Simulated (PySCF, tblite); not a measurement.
# C₃H₂F₂: metal-cation adducts

Wanted: metal-cation adducts for C₃H₂F₂ (`C#CC(F)F`).

Programs: tblite 0.8.0 and PySCF 2.14.0, with routines of our own; each step states its level. All values are computed. Atoms count from 0.

### Step 1. The starting structure

7 atoms, charge 0, multiplicity 1; geometry from: start built from the parent or by distance geometry.

### Step 2. Geometry optimisation with GFN2-xTB

Job settings and geometry (Å):

```
{"job": {"kind": "relax", "xc": "GFN2-xTB", "basis": "xTB"}, "charge": 0, "multiplicity": 1}
C      1.726100     0.083200     0.288300
C      0.497700     0.037100     0.165600
C     -0.937100    -0.039100     0.085500
F     -1.313500    -1.340000    -0.120200
F     -1.361500     0.746600    -0.986400
H      2.763500     0.152300     0.372500
H     -1.368600     0.369800     1.040100
```

Started as:

```
$ OMP_NUM_THREADS=1 python redox_run.py task.json out
```

One launch serves the whole session: the jobs run in the order shown.

Standard output:

```text
step      E/eV     max force
  0    -457.59526    4.570
  1    -457.15571   14.201
  2    -457.72707    0.980
  3    -457.74606    0.388
  4    -457.75951    0.330
  5    -457.76122    0.216
  6    -457.76406    0.125
  7    -457.76456    0.087
  8    -457.76476    0.037
  9    -457.76485    0.036
 10    -457.76511    0.095
 11    -457.76544    0.123
 12    -457.76576    0.090
 13    -457.76593    0.037
 14    -457.76601    0.036
 15    -457.76609    0.049
 16    -457.76619    0.055
 17    -457.76625    0.034
 18    -457.76628    0.016
 19    -457.76630    0.017
 20    -457.76631    0.017
 21    -457.76631    0.010
```

Along the way: (the energy doesn't fall at every step)

```
step  energy from step 0 (eV)  largest force (eV/Å)
   0                   0.0000                4.5703
   1                   0.4395               14.2007
   2                  -0.1318                0.9795
   3                  -0.1508                0.3881
   4                  -0.1642                0.3298
   5                  -0.1660                0.2162
   6                  -0.1688                0.1249
   7                  -0.1693                0.0874
   8                  -0.1695                0.0366
   9                  -0.1696                0.0363
  10                  -0.1698                0.0947
  11                  -0.1702                0.1227
  12                  -0.1705                0.0896
  13                  -0.1707                0.0374
  14                  -0.1707                0.0355
  15                  -0.1708                0.0486
  16                  -0.1709                0.0547
  17                  -0.1710                0.0344
  18                  -0.1710                0.0156
  19                  -0.1710                0.0175
  20                  -0.1710                0.0171
  21                  -0.1710                0.0097
```

Close pairs (by a distance rule), those that changed most:

```
 bond  before (Å)  after (Å)  change (Å)
C0–C1       1.235      1.196      -0.039
C2–F4       1.395      1.357      -0.038
C2–H6       1.125      1.105      -0.020
C1–C2       1.439      1.455      +0.016
C2–F3       1.370      1.357      -0.013
C0–H5       1.043      1.050      +0.007
```

The end geometry stands in the next job.

### Step 3. Infrared spectrum with GFN2-xTB

Job settings and geometry (Å):

```
{"job": {"kind": "ir", "xc": "GFN2-xTB", "basis": "xTB"}, "charge": 0, "multiplicity": 1}
C      1.726401     0.091966     0.273373
C      0.532606     0.048688     0.213714
C     -0.915667    -0.024321     0.092968
F     -1.326739    -1.299069    -0.124954
F     -1.358139     0.708014    -0.959998
H      2.772500     0.138839     0.349248
H     -1.424295     0.345692     1.001085
```

Standard output:

```text
mode    cm-1     km/mol
  1     159.6      0.00
  2     206.8      4.62
  3     434.2     17.84
  4     494.7      0.03
  5     572.8      5.84
  6     683.9     25.84
  7     689.7     11.85
  8     925.5     36.61
  9    1003.9    228.46
 10    1079.7    118.94
 11    1238.7      9.32
 12    1261.8     48.65
 13    2286.0      6.82
 14    2845.1     25.28
 15    3390.2     15.94
ZPE 103.313  H(298)-E 119.095  G(298)-E 29.355 kJ/mol  S 300.99 J/(mol K)
```

The strongest bands and the atoms that carry them (share of the mass-weighted mode):

```
cm⁻¹  km/mol                               atoms
 434    17.8           F4 34 %, F3 34 %, C1 18 %
 684    25.8                    H5 68 %, C0 13 %
 926    36.6                    C2 52 %, C0 13 %
1004   228.5           C2 64 %, F3 16 %, F4 16 %
1080   118.9  C2 50 %, H6 20 %, F4 12 %, F3 12 %
1262    48.6                    H6 68 %, C2 29 %
2845    25.3                             H6 94 %
3390    15.9                    H5 86 %, C0 13 %
```

### Step 4. Optimising the geometry at PBE0-D3(BJ)/def2-SVP

Settings changed since step 3:

```diff
@@ -1,2 +1,2 @@
-{"job": {"kind": "ir", "xc": "GFN2-xTB", "basis": "xTB"}, "charge": 0, "multiplicity": 1}
+{"job": {"xc": "PBE0", "basis": "def2-SVP", "d3": "d3bj", "grid": 1, "kind": "geom"}, "charge": 0, "multiplicity": 1}
 C      1.726401     0.091966     0.273373
```

Standard output:

```text
step   0  E = -314.55186364  max force = 0.021287
step   1  E = -314.55016095  max force = 0.022035
step   2  E = -314.55221579  max force = 0.006251
step   3  E = -314.55313776  max force = 0.002787
step   4  E = -314.55316724  max force = 0.000578
step   5  E = -314.55316645  max force = 0.000191
optimisation converged
```

Run time: 19 s. Hardware: 1 thread of Arm Neoverse N1, shared host.

Step by step: (the energy doesn't fall at every step)

```
step  energy from step 0 (eV)  largest force component (eV/Å)
   0                   0.0000                          1.0946
   1                   0.0463                          1.1331
   2                  -0.0096                          0.3214
   3                  -0.0347                          0.1433
   4                  -0.0355                          0.0297
   5                  -0.0355                          0.0098
```

Distances of close pairs at the start and the end, largest changes first:

```
 bond  before (Å)  after (Å)  change (Å)
C0–H5       1.050      1.075      +0.025
C0–C1       1.196      1.208      +0.012
C1–C2       1.455      1.466      +0.011
C2–F3       1.357      1.348      -0.009
C2–F4       1.357      1.349      -0.008
C2–H6       1.105      1.105      +0.000
```

The final coordinates are the input of the step that follows.

```
                         at the end point                 value
  point group (found at 0.08 Å tolerance)                    Cs
rotational constants (GHz, main isotopes)  10.044, 3.948, 3.004
                        dipole moment (D)                  2.09
```

### Step 5. Harmonic vibrations (C₃H₂F₂): PBE0-D3(BJ)/def2-SVP

Job settings and geometry (Å):

```
{"job": {"xc": "PBE0", "basis": "def2-SVP", "d3": "d3bj", "grid": 2, "kind": "hessian"}, "charge": 0, "multiplicity": 1}
C      1.721366     0.240924     0.026269
C      0.527287     0.069282     0.090775
C     -0.928713    -0.078719     0.179684
F     -1.259849    -0.917896     1.181723
F     -1.423093    -0.582504    -0.969399
H      2.785693     0.382707    -0.032192
H     -1.415884     0.894964     0.368613
```

Standard output:

```text
coarse grid: 6672 points
cycle   1  E = -314.4152551597  dE =  6.706e-01  |g| = 7.215e-01  |ddm| = 2.944e+00
cycle   2  E = -314.3365707034  dE =  7.868e-02  |g| = 1.007e+00  |ddm| = 1.392e+00
cycle   3  E = -314.5057362220  dE = -1.692e-01  |g| = 1.252e-01  |ddm| = 8.080e-01
cycle   4  E = -314.5084399669  dE = -2.704e-03  |g| = 7.236e-02  |ddm| = 1.450e-01
cycle   5  E = -314.5097093109  dE = -1.269e-03  |g| = 1.382e-02  |ddm| = 6.010e-02
cycle   6  E = -314.5097555708  dE = -4.626e-05  |g| = 2.221e-03  |ddm| = 1.489e-02
cycle   7  E = -314.5097567989  dE = -1.228e-06  |g| = 3.742e-04  |ddm| = 2.535e-03
final grid: 67576 points
cycle   8  E = -314.5532089016  dE = -1.637e-05  |g| = 4.817e-03  |ddm| = 1.567e-02
cycle   9  E = -314.5532067873  dE =  2.114e-06  |g| = 6.252e-03  |ddm| = 8.616e-03
cycle  10  E = -314.5532137708  dE = -6.983e-06  |g| = 6.603e-04  |ddm| = 4.803e-03
cycle  11  E = -314.5532138434  dE = -7.268e-08  |g| = 3.251e-04  |ddm| = 7.741e-04
cycle  12  E = -314.5532138685  dE = -2.511e-08  |g| = 9.492e-05  |ddm| = 3.077e-04
cycle  13  E = -314.5532138707  dE = -2.186e-09  |g| = 6.288e-06  |ddm| = 8.303e-05
cycle  14  E = -314.5532138707  dE = -6.025e-12  |g| = 3.834e-06  |ddm| = 7.729e-06
converged SCF energy = -314.5532138707

mode    cm-1
  1     185.1
  2     240.8
  3     485.7
  4     559.5
  5     659.8
  6     730.7
  7     745.7
  8     973.5
  9    1163.1
 10    1172.2
 11    1384.8
 12    1397.0
 13    2266.3
 14    3085.3
 15    3486.2
ZPE 110.869  H(298)-E 125.834  G(298)-E 37.576 kJ/mol  S 296.02 J/(mol K)
```

It took 86 s on 1 thread of Arm Neoverse N1, shared host; peak memory 1.2 GiB.

Zero-point energy 110.87 kJ/mol (xTB gave 103.31).

### Step 6. Single point (C₃H₂F₂): wB97X-D3(BJ)/def2-TZVP

Geometry: PBE0-D3(BJ)/def2-SVP.

Settings changed since step 5:

```diff
@@ -1,2 +1,2 @@
-{"job": {"xc": "PBE0", "basis": "def2-SVP", "d3": "d3bj", "grid": 2, "kind": "hessian"}, "charge": 0, "multiplicity": 1}
+{"job": {"kind": "sp", "xc": "wB97X", "basis": "def2-TZVP", "d3": "d3bj", "grid": 2}, "charge": 0, "multiplicity": 1}
 C      1.721366     0.240924     0.026269
```

Standard output:

```text
coarse grid: 6672 points
cycle   1  E = -315.1971914953  dE =  7.970e-01  |g| = 8.059e-01  |ddm| = 2.775e+00
cycle   2  E = -315.2021653721  dE = -4.974e-03  |g| = 8.844e-01  |ddm| = 1.222e+00
cycle   3  E = -315.3148616526  dE = -1.127e-01  |g| = 7.331e-02  |ddm| = 5.726e-01
cycle   4  E = -315.3156832919  dE = -8.216e-04  |g| = 3.836e-02  |ddm| = 8.046e-02
cycle   5  E = -315.3159981690  dE = -3.149e-04  |g| = 1.295e-02  |ddm| = 5.007e-02
cycle   6  E = -315.3160344928  dE = -3.632e-05  |g| = 2.479e-03  |ddm| = 1.725e-02
cycle   7  E = -315.3160361310  dE = -1.638e-06  |g| = 3.421e-04  |ddm| = 4.463e-03
final grid: 67576 points
cycle   8  E = -315.3143070886  dE = -4.861e-05  |g| = 5.986e-03  |ddm| = 7.414e-02
cycle   9  E = -315.3143073887  dE = -3.001e-07  |g| = 5.656e-03  |ddm| = 9.938e-03
cycle  10  E = -315.3143113230  dE = -3.934e-06  |g| = 5.009e-04  |ddm| = 4.400e-03
cycle  11  E = -315.3143113587  dE = -3.565e-08  |g| = 2.139e-04  |ddm| = 6.204e-04
cycle  12  E = -315.3143113678  dE = -9.168e-09  |g| = 7.433e-05  |ddm| = 3.540e-04
converged SCF energy = -315.3143113678
```

Wall time 12 s (1 thread of Arm Neoverse N1, shared host); peak memory 0.67 GiB.

The fields below are evaluated on a grid from the run's orbitals.

Frontier orbitals at wB97X/def2-TZVP, with the share of their density that lies nearest to each atom:

```
orbital  energy (eV)                                   lies on
   HOMO       -11.31                    C0, C1 about 44 % each
   LUMO         2.14  C0, C1 about 29 % each; H5 15 %; C2 10 %
```

ELF in a plane through or near 4 of the atoms.

Ten even steps from '0' (0.00) to '9' (1.00):
```
0000000000000000000000000000
0000000000000000000000000000
0000000000000000000000000000
0000000000000000111000000000
0000000000110001454200000000
0000000012331002677410000000
0000001234664102788630000000
0000156556776312677630000000
0000699975786664565310000000
0000999974377493432000000000
0000999975375492732000000000
0000699976786663664210000000
0000156556776312678630000000
0000001234664102788630000000
0000000012331002677410000000
0000000000110001454200000000
0000000000000000111000000000
0000000000000000000000000000
0000000000000000000000000000
0000000000000000000000000000
```
The map spans 10.8 Å across and 7.4 Å up, centred on the molecule. Atoms in the plane (x, y in Å): C0 (-1.7, 0.0), C1 (-0.5, 0.0), C2 (0.9, 0.0), H5 (-2.8, 0.0).

On the surface of density 0.002 e/bohr³ the electrostatic potential runs from -0.69 V near F4 to 2.02 V near H5.

### Step 7. Optimising the geometry with GFN2-xTB

This step treats C3H2AgF2+, `C#CC(F)F.[Ag+]`.

Job settings and geometry (Å):

```
{"job": {"kind": "relax", "xc": "GFN2-xTB", "basis": "xTB"}, "charge": 1, "multiplicity": 1}
C      1.737600     0.234800     0.021000
C      0.516600     0.077900     0.067800
C     -0.911300    -0.086300     0.182900
F     -1.262300    -0.903300     1.161100
F     -1.426300    -0.586300    -0.958100
H      2.774700     0.381000    -0.041000
H     -1.415500     0.900800     0.357600
Ag    -1.665800    -2.129600     2.870300
```

Standard output:

```text
step      E/eV     max force
  0    -550.93102    4.011
  1    -550.74424   12.016
  2    -551.18837    1.062
  3    -551.20847    0.716
  4    -551.23111    0.566
  5    -551.24368    0.618
  6    -551.25468    0.310
  7    -551.25969    0.174
  8    -551.26254    0.172
  9    -551.26415    0.126
 10    -551.26512    0.078
 11    -551.26580    0.093
 12    -551.26668    0.116
 13    -551.26841    0.163
 14    -551.27184    0.232
 15    -551.27743    0.319
 16    -551.28390    0.325
 17    -551.29250    0.296
 18    -551.30325    0.345
 19    -551.31261    0.423
 20    -551.33958    0.934
 21    -551.37407    1.453
 22    -551.41501    1.859
 23    -551.43958    1.966
 24    -551.50118    1.208
 25    -551.53161    1.550
 26    -551.60180    0.745
 27    -551.63248    0.603
 28    -551.64518    0.390
 29    -551.65427    0.221
 30    -551.65694    0.194
 31    -551.66095    0.156
 32    -551.66415    0.215
 33    -551.66718    0.230
 34    -551.66986    0.153
 35    -551.67238    0.156
 36    -551.67471    0.129
 37    -551.67653    0.147
 38    -551.67765    0.097
 39    -551.67835    0.069
 40    -551.67879    0.048
 41    -551.67906    0.059
 42    -551.67920    0.038
 43    -551.67926    0.024
 44    -551.67931    0.023
 45    -551.67936    0.029
 46    -551.67943    0.035
 47    -551.67954    0.045
 48    -551.67969    0.050
 49    -551.67986    0.044
 50    -551.68003    0.055
 51    -551.68023    0.082
 52    -551.68054    0.116
 53    -551.68106    0.142
 54    -551.68168    0.140
 55    -551.68212    0.081
 56    -551.68229    0.022
 57    -551.68233    0.020
 58    -551.68235    0.016
 59    -551.68236    0.012
 60    -551.68237    0.007
```

Relaxation path: (not every step is listed) (the energy doesn't fall at every step)

```
step  energy from step 0 (eV)  largest force (eV/Å)
   0                   0.0000                4.0107
   1                   0.1868               12.0158
   2                  -0.2573                1.0624
   3                  -0.2775                0.7163
   4                  -0.3001                0.5664
   5                  -0.3127                0.6177
   6                  -0.3237                0.3101
   7                  -0.3287                0.1745
   8                  -0.3315                0.1724
  12                  -0.3357                0.1161
  16                  -0.3529                0.3254
  20                  -0.4086                0.9337
  24                  -0.5702                1.2083
  28                  -0.7142                0.3902
  32                  -0.7331                0.2148
  36                  -0.7437                0.1292
  40                  -0.7478                0.0484
  44                  -0.7483                0.0226
  48                  -0.7487                0.0498
  52                  -0.7495                0.1157
  55                  -0.7511                0.0811
  56                  -0.7513                0.0224
  57                  -0.7513                0.0201
  58                  -0.7513                0.0164
  59                  -0.7513                0.0119
  60                  -0.7514                0.0066
```

Distances of close pairs at the start and the end, largest changes first:

```
  bond  before (Å)  after (Å)  change (Å)
F4–Ag7       4.135      2.451      -1.684
F3–Ag7       2.142      2.451      +0.309
 C2–F3       1.322      1.391      +0.069
 C2–F4       1.348      1.391      +0.043
 C0–C1       1.232      1.198      -0.034
 C2–H6       1.122      1.101      -0.021
 C0–H5       1.049      1.053      +0.004
 C1–C2       1.442      1.441      -0.001
```

The next job starts from the end point, and lists it.

### Step 8. Harmonic vibrations with GFN2-xTB

Job settings and geometry (Å):

```
{"job": {"kind": "ir", "xc": "GFN2-xTB", "basis": "xTB"}, "charge": 1, "multiplicity": 1}
C      1.747469     0.270673    -0.087621
C      0.573505     0.154192     0.120141
C     -0.836008     0.004751     0.382016
F     -1.107896    -0.146941     1.737499
F     -1.341752    -1.194202    -0.108485
H      2.775344     0.393850    -0.282439
H     -1.456761     0.827245    -0.005905
Ag    -2.006243    -2.420573     1.906404
```

Standard output:

```text
mode    cm-1     km/mol
  1      44.1      4.23
  2     135.6      4.98
  3     156.4      7.81
  4     188.8      0.13
  5     225.3      8.20
  6     467.0     37.13
  7     485.2      0.34
  8     574.4      8.98
  9     698.1     27.97
 10     703.7      3.18
 11     838.7    238.13
 12     909.5     96.49
 13    1032.1    141.16
 14    1155.5      0.06
 15    1229.6     44.66
 16    2267.4     39.26
 17    2866.9      4.10
 18    3352.9     79.32
ZPE 103.663  H(298)-E 124.923  G(298)-E 17.217 kJ/mol  S 361.25 J/(mol K)
```

Which atoms move in the most intense modes:

```
cm⁻¹  km/mol                      atoms
 467    37.1  F4 31 %, F3 31 %, C1 24 %
 698    28.0           H5 75 %, C0 13 %
 839   238.1  C2 64 %, F3 13 %, F4 13 %
 910    96.5  C2 55 %, F4 11 %, F3 11 %
1032   141.2  C2 47 %, H6 26 %, C0 11 %
1230    44.7           H6 66 %, C2 30 %
2267    39.3           C1 58 %, C0 31 %
3353    79.3           H5 85 %, C0 14 %
```

### Step 9. Relaxing the molecule at PBE0-D3(BJ)/def2-SVP

This step treats C₃H₂AgF₂+, `C#CC(F)F.[Ag+]`.

Settings changed since step 8:

```diff
@@ -1,2 +1,2 @@
-{"job": {"kind": "ir", "xc": "GFN2-xTB", "basis": "xTB"}, "charge": 1, "multiplicity": 1}
+{"job": {"xc": "PBE0", "basis": "def2-SVP", "d3": "d3bj", "grid": 1, "kind": "geom"}, "charge": 1, "multiplicity": 1}
 C      1.747469     0.270673    -0.087621
```

Standard output:

```text
step   0  E = -461.24503663  max force = 0.023642
step   1  E = -461.24615807  max force = 0.005018
step   2  E = -461.24635306  max force = 0.002604
step   3  E = -461.24638181  max force = 0.003022
step   4  E = -461.24646028  max force = 0.001325
step   5  E = -461.24647667  max force = 0.000850
step   6  E = -461.24648468  max force = 0.000444
optimisation converged
```

Run time: 60 s. Hardware: 1 thread of Arm Neoverse N1, shared host.

Relaxation path:

```
step  energy from step 0 (eV)  largest force component (eV/Å)
   0                   0.0000                          1.2157
   1                  -0.0305                          0.2580
   2                  -0.0358                          0.1339
   3                  -0.0366                          0.1554
   4                  -0.0387                          0.0681
   5                  -0.0392                          0.0437
   6                  -0.0394                          0.0228
```

Distances of close pairs at the start and the end, largest changes first:

```
  bond  before (Å)  after (Å)  change (Å)
 C0–H5       1.053      1.079      +0.026
F3–Ag7       2.451      2.429      -0.021
F4–Ag7       2.451      2.437      -0.013
 C0–C1       1.198      1.208      +0.010
 C2–F3       1.391      1.384      -0.007
 C2–F4       1.391      1.384      -0.006
 C2–H6       1.101      1.100      -0.001
 C1–C2       1.441      1.442      +0.000
```

The next job starts from the end point, and lists it.

```
                         at the end point                value
  point group (found at 0.08 Å tolerance)                   Cs
rotational constants (GHz, main isotopes)  5.606, 0.963, 0.960
```

### Step 10. Harmonic vibrations (C₃H₂AgF₂+): PBE0-D3(BJ)/def2-SVP

Job settings and geometry (Å):

```
{"job": {"xc": "PBE0", "basis": "def2-SVP", "d3": "d3bj", "grid": 2, "kind": "hessian"}, "charge": 1, "multiplicity": 1}
C      1.663439     0.204325    -0.299387
C      0.504841     0.065588     0.014381
C     -0.890937    -0.053870     0.355444
F     -1.094906     0.157570     1.707597
F     -1.342373    -1.350499     0.178680
H      2.696928     0.329417    -0.584416
H     -1.562663     0.617793    -0.199171
Ag    -1.624401    -2.081640     2.486768
```

Standard output:

```text
coarse grid: 39296 points
cycle   1  E = -459.1710552934  dE = -9.522e+00  |g| = 2.033e+00  |ddm| = 5.807e+00
cycle   2  E = -413.4994503036  dE =  4.567e+01  |g| = 7.776e+00  |ddm| = 8.152e+01
cycle   3  E = -461.1874498247  dE = -4.769e+01  |g| = 5.391e-01  |ddm| = 8.135e+01
cycle   4  E = -461.1424317147  dE =  4.502e-02  |g| = 6.989e-01  |ddm| = 9.224e-01
cycle   5  E = -461.2396166730  dE = -9.718e-02  |g| = 1.639e-01  |ddm| = 5.021e-01
cycle   6  E = -461.2416008475  dE = -1.984e-03  |g| = 1.259e-01  |ddm| = 1.690e-01
cycle   7  E = -461.2462383245  dE = -4.637e-03  |g| = 2.997e-02  |ddm| = 1.253e-01
cycle   8  E = -461.2464710224  dE = -2.327e-04  |g| = 7.637e-03  |ddm| = 4.416e-02
cycle   9  E = -461.2464839757  dE = -1.295e-05  |g| = 1.575e-03  |ddm| = 8.780e-03
cycle  10  E = -461.2464846472  dE = -6.715e-07  |g| = 4.182e-04  |ddm| = 1.960e-03
final grid: 82016 points
cycle  11  E = -461.2465152249  dE = -9.693e-08  |g| = 4.409e-04  |ddm| = 1.423e-03
cycle  12  E = -461.2465152196  dE =  5.353e-09  |g| = 4.712e-04  |ddm| = 7.556e-04
cycle  13  E = -461.2465152655  dE = -4.593e-08  |g| = 5.585e-05  |ddm| = 3.912e-04
cycle  14  E = -461.2465152660  dE = -4.688e-10  |g| = 1.171e-05  |ddm| = 4.631e-05
cycle  15  E = -461.2465152660  dE = -2.228e-11  |g| = 3.928e-06  |ddm| = 1.099e-05
converged SCF energy = -461.2465152660

mode    cm-1
  1      36.3
  2     111.5
  3     170.4
  4     186.4
  5     239.7
  6     507.4
  7     539.8
  8     659.1
  9     771.9
 10     789.6
 11     982.0
 12     993.3
 13    1114.4
 14    1317.6
 15    1384.8
 16    2270.6
 17    3166.4
 18    3454.9
ZPE 111.827  H(298)-E 132.512  G(298)-E 25.474 kJ/mol  S 359.01 J/(mol K)
```

Run time: 4.3 min. Hardware: 1 thread of Arm Neoverse N1, shared host; peak memory 1.6 GiB.

Zero-point energy 111.83 kJ/mol (xTB gave 103.66).

(Continued in part 2 of 4.)
